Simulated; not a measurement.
Task: a ladder of methods at one geometry of CH3BClNSe, SMILES ClB1NC[Se]1, with the Python package of the program (0.2.0). Give the script and its output. Settings (for the species named): LC-wPBE, def2-SVP basis, multiplicity 1. The script varies functional: lc_wpbe, cam_b3lyp, r2scan0, lda, blyp, r2scan.

```xyz
8

Cl   -2.4908    1.5640    0.6419
B    -1.1450    0.5616    0.0376
N    -0.1536   -0.3731    0.7064
C     0.8744   -0.5894   -0.3761
Se   -0.0507    0.4477   -1.7102
H     0.3618    0.2079    1.4540
H     0.8348   -1.6703   -0.6558
H     1.8613   -0.2055   -0.1536
```

`ch3bclnse.py`
```python
# -*- coding: utf-8 -*-
"""One geometry of CH3BClNSe, method by method."""

from pathlib import Path
import logging
import sys

import dft as az
import numpy as np

logging.basicConfig(stream=sys.stdout, format="[%(levelname)s] %(message)s")
log = logging.getLogger("dft_job")
log.setLevel(logging.INFO)

BASIS_SET = "def2-SVP"


def main():
    geometry_ang = [
        ("Cl", [-2.4908, 1.564, 0.6419]),
        ("B", [-1.145, 0.5616, 0.0376]),
        ("N", [-0.1536, -0.3731, 0.7064]),
        ("C", [0.8744, -0.5894, -0.3761]),
        ("Se", [-0.0507, 0.4477, -1.7102]),
        ("H", [0.3618, 0.2079, 1.454]),
        ("H", [0.8348, -1.6703, -0.6558]),
        ("H", [1.8613, -0.2055, -0.1536]),
    ]
    geometry = az.Crystal.molecule()
    for symbol, xyz in geometry_ang:
        geometry = geometry.atom(symbol, xyz)

    setup = geometry.calculation().basis(gaussian=BASIS_SET)

    log.info("functional    E (Ha)        dipole (D)   HOMO (eV)  LUMO (eV)")
    for name in ["lc_wpbe", "cam_b3lyp", "r2scan0", "lda", "blyp", "r2scan"]:
        r = setup.functional(name).forces().orbitals().run(threads=1, runs_dir="runs").report
        lines = Path(r["orbitals_path"]).read_text().splitlines()
        field_of = lambda key: [line.split("=")[1].strip() for line in lines if line.startswith(key)]
        orbitals = [(27.211386 * float(e), s, float(n)) for e, s, n in zip(field_of("Ene="), field_of("Spin="), field_of("Occup="))]
        homo = max(e for e, _, n in orbitals if n > 0.5)
        lumo = min(e for e, _, n in orbitals if n < 0.5)
        dipole = 4.803205 * np.linalg.norm(r["charge_distribution"]["dipole_moment_e_ang"])
        log.info(f"{name:10s} {r['free_energy_ev'] / 27.211386246:14.6f} {dipole:9.3f} {homo:11.3f} {lumo:10.3f}")


if __name__ == "__main__":
    main()
```

Running `python ch3bclnse.py` prints:
```text
[INFO] functional    E (Ha)        dipole (D)   HOMO (eV)  LUMO (eV)
[INFO] lc_wpbe      -2980.252055     2.040      -9.399      1.512
[INFO] cam_b3lyp    -2980.856852     1.930      -7.958      0.511
[INFO] r2scan0      -2980.662894     2.081      -6.964     -0.565
[INFO] lda          -2974.802218     2.065      -5.663     -1.682
[INFO] blyp         -2980.771420     1.887      -5.307     -1.295
[INFO] r2scan       -2980.690330     2.091      -5.878     -1.329
```

Reading the output:
- Total energies depend on the basis set; only differences at equal settings carry meaning.
- The geometry is a force-field or estimated start, not a minimum of this method, and the basis set is short of its limit. A lower total doesn't mark the better method: functionals have no common bound, and MP2 and coupled cluster aren't variational.
- Levels such as HOMO and LUMO are orbital energies: with these approximate functionals they aren't the ionisation energy and electron affinity, and their gap isn't the fundamental gap.
- Timing: 35 s on 1 thread of Arm Neoverse V1 (shared host), peak memory 0.35 GiB.
